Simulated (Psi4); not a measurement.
# SiHOF2 (SMILES O[Si](F)F) at U-wB97M-V/def2-TZVPD (density fitting, sweep point 4)

What is the vertical doublet–quartet gap of SiHOF2 at U-wB97M-V/def2-TZVPD (density fitting, sweep point 4)? The job is set up through a Python script.

The results are computed with Psi4 1.11.

4 further runs of the same task are left out: 4 set aside as unsound or not needed.

### Step 1. Starting point

The species is SiHOF2 (5 atoms), meant as a doublet with charge 0. As SMILES, `O[Si](F)F`. Geometry: relaxed at PBE0-D4/def2-TZVP. This is one conformer, not always the lowest.

Bond lengths: O1–Si2 1.627 Å, Si2–F3 1.584 Å, Si2–F4 1.592 Å, O1–H5 0.959 Å. Angles: O1–Si2–F3 105.6°, O1–Si2–F4 111.0°, F3–Si2–F4 107.4°, Si2–O1–H5 118.5°.

### Step 2. The energy at U-wB97M-V/def2-TZVPD (density fitting, sweep point 4)

run.py reads:

```python
import psi4

psi4.set_memory('1600 MB')
psi4.set_num_threads(1)
psi4.core.set_output_file('output.dat', False)

geom = psi4.geometry("""
0 2
O      0.144800     1.087900    -0.214100
Si    -0.086900    -0.365800     0.478600
F      1.362100    -0.934000     0.772500
F     -0.797000    -1.371300    -0.531000
H     -0.623100     1.583200    -0.506000
symmetry c1
""")

options = {'reference': 'uks', 'puream': True, 'scf_type': 'df', 'dft_radial_points': 50, 'dft_spherical_points': 194, 'maxiter': 150}
psi4.set_options(options)

e = psi4.energy("wb97m-v/def2-TZVPD")
print(f'wb97m-v/def2-TZVPD energy: {e:.10f} Eh')
```

Launch:

```bash
$ python run.py
```

output.dat:

```text
[...]
  Running in c1 symmetry.
[...]
  Nuclear repulsion =  177.109287461459019
[...]
  Multiplicity = 2
[...]
  Nalpha       = 21
  Nbeta        = 20
[...]
    Number of basis functions: 172
[...]
   @DF-UKS iter   1:  -564.99729382752935   -6.04060e-01   4.48150e-03 DIIS/ADIIS
[...]
   @DF-UKS iter   9:  -565.18951147186010   -3.62379e-08   5.81143e-07 DIIS
[...]
   @S^2 Observed:                7.510178401E-01
[...]
    Orbital Energies [Eh]
    ---------------------
    Alpha Occupied:
       1A    -66.495867     2A    -24.917590     3A    -24.916806
       4A    -19.374733     5A     -5.521264     6A     -3.837820
       7A     -3.835323     8A     -3.834134     9A     -1.354839
      10A     -1.336420    11A     -1.174514    12A     -0.720587
      13A     -0.655140    14A     -0.625223    15A     -0.597948
      16A     -0.579527    17A     -0.563329    18A     -0.549660
      19A     -0.526511    20A     -0.486568    21A     -0.330825
    Alpha Virtual:
      22A      0.026796    23A      0.055517    24A      0.063453
      25A      0.075417    26A      0.098149    27A      0.103734
[...]
  @DF-UKS Final Energy:  -565.18951147186010
   => Energetics <=
    Nuclear Repulsion Energy =            177.1092874614590187
    One-Electron Energy =               -1136.7463295738209581
    Two-Electron Energy =                 432.3320931440072172
    DFT Exchange-Correlation Energy =     -38.0550471218049182
    Empirical Dispersion Energy =           0.0000000000000000
    VV10 Nonlocal Energy =                  0.1704846182995043
    Total Energy =                       -565.1895114718602144
[...]
 Multipole Moments:
 ------------------------------------------------------------------------------------
     Multipole            Electronic (a.u.)      Nuclear  (a.u.)        Total (a.u.)
 ------------------------------------------------------------------------------------
 L = 1.  Multiply by 2.5417464519 to convert [e a0] to [Debye]
 Dipole X            :          0.3120653           -1.0073125           -0.6952471
 Dipole Y            :         -2.6496911            3.2666125            0.6169214
 Dipole Z            :          0.5989074           -0.5366228            0.0622846
 Magnitude           :                                                    0.9315793
[...]
```

Standard output:

```text
wb97m-v/def2-TZVPD energy: -565.1895114719 Eh
```

Run time: 73 s. Hardware: 1 thread of Intel Xeon Platinum 8259CL at 2.50GHz (Skylake/Cascade Lake), shared host; peak memory 0.96 GiB.

### Step 3. The quartet at the same level

run.py reads:

```python
import psi4

psi4.set_memory(1600000000)
psi4.set_num_threads(1)
psi4.set_output_file('f2hosi.out', False)

mol = psi4.geometry("""
0 4
O      0.144800     1.087900    -0.214100
Si    -0.086900    -0.365800     0.478600
F      1.362100    -0.934000     0.772500
F     -0.797000    -1.371300    -0.531000
H     -0.623100     1.583200    -0.506000
symmetry c1
""")

psi4.set_options({
    'basis': 'def2-TZVPD',
    'reference': 'uks',
    'puream': True,
    'scf_type': 'df',
    'dft_radial_points': 50,
    'dft_spherical_points': 194,
    'maxiter': 150,
})

e_tot = psi4.energy('wb97m-v')
print(f'total energy {e_tot:.8f} hartree = {e_tot * 27.211386:.5f} eV')
```

Launch:

```bash
$ python run.py
```

f2hosi.out:

```text
[...]
  Running in c1 symmetry.
[...]
  Nuclear repulsion =  177.109287461459019
[...]
  Multiplicity = 4
[...]
  Nalpha       = 22
  Nbeta        = 19
[...]
    Number of basis functions: 172
[...]
   @DF-UKS iter   1:  -564.76938065989316   -3.76147e-01   2.95051e-03 ADIIS/DIIS
[...]
   @DF-UKS iter  16:  -564.86922118541122   -1.99855e-07   3.99631e-07 DIIS
[...]
   @S^2 Observed:                3.753136441E+00
[...]
    Orbital Energies [Eh]
    ---------------------
    Alpha Occupied:
       1A    -66.559976     2A    -24.966157     3A    -24.963959
       4A    -19.576487     5A     -5.587097     6A     -3.903568
       7A     -3.901254     8A     -3.899829     9A     -1.404166
      10A     -1.382565    11A     -1.358602    12A     -0.849915
      13A     -0.736159    14A     -0.721940    15A     -0.694987
      16A     -0.663200    17A     -0.634637    18A     -0.623663
      19A     -0.606930    20A     -0.590147    21A     -0.393814
      22A     -0.166373
    Alpha Virtual:
      23A      0.027783    24A      0.036721    25A      0.058111
[...]
  @DF-UKS Final Energy:  -564.86922118541122
   => Energetics <=
    Nuclear Repulsion Energy =            177.1092874614590187
    One-Electron Energy =               -1133.4057257985318756
    Two-Electron Energy =                 429.2253295651570966
    DFT Exchange-Correlation Energy =     -37.9681863277460963
    Empirical Dispersion Energy =           0.0000000000000000
    VV10 Nonlocal Energy =                  0.1700739142506574
    Total Energy =                       -564.8692211854112202
[...]
 Multipole Moments:
 ------------------------------------------------------------------------------------
     Multipole            Electronic (a.u.)      Nuclear  (a.u.)        Total (a.u.)
 ------------------------------------------------------------------------------------
 L = 1.  Multiply by 2.5417464519 to convert [e a0] to [Debye]
 Dipole X            :          1.6194246           -1.0073125            0.6121121
 Dipole Y            :         -3.8819367            3.2666125           -0.6153241
 Dipole Z            :          1.2358791           -0.5366228            0.6992563
 Magnitude           :                                                    1.1145692
[...]
```

On the terminal:

```text
total energy -564.86922119 hartree = -15370.87442 eV
```

Run time: 2 min. Hardware: 1 thread of Intel Xeon Platinum 8259CL at 2.50GHz (Skylake/Cascade Lake), shared host; peak memory 0.96 GiB.

### Step 4. Summary of results

Level: U-wB97M-V/def2-TZVPD (density fitting, sweep point 4).

| quantity | value |
| --- | --- |
| doublet: total energy | -565.18951 Eh |
| doublet: dipole moment | 2.37 D |
| doublet: HOMO energy (highest over α and β) | -9.00 eV |
| doublet: LUMO energy (lowest over α and β) | -1.41 eV |
| doublet: ⟨S²⟩ | 0.751 |
| quartet: total energy | -564.86922 Eh |
| quartet: dipole moment | 2.83 D |
| quartet: HOMO energy (highest over α and β) | -4.53 eV |
| quartet: ⟨S²⟩ | 3.753 |
| vertical energy of the quartet above the doublet | 8.716 eV |

What this shows: At this shape the quartet lies 8.72 eV (841 kJ/mol) above the doublet.
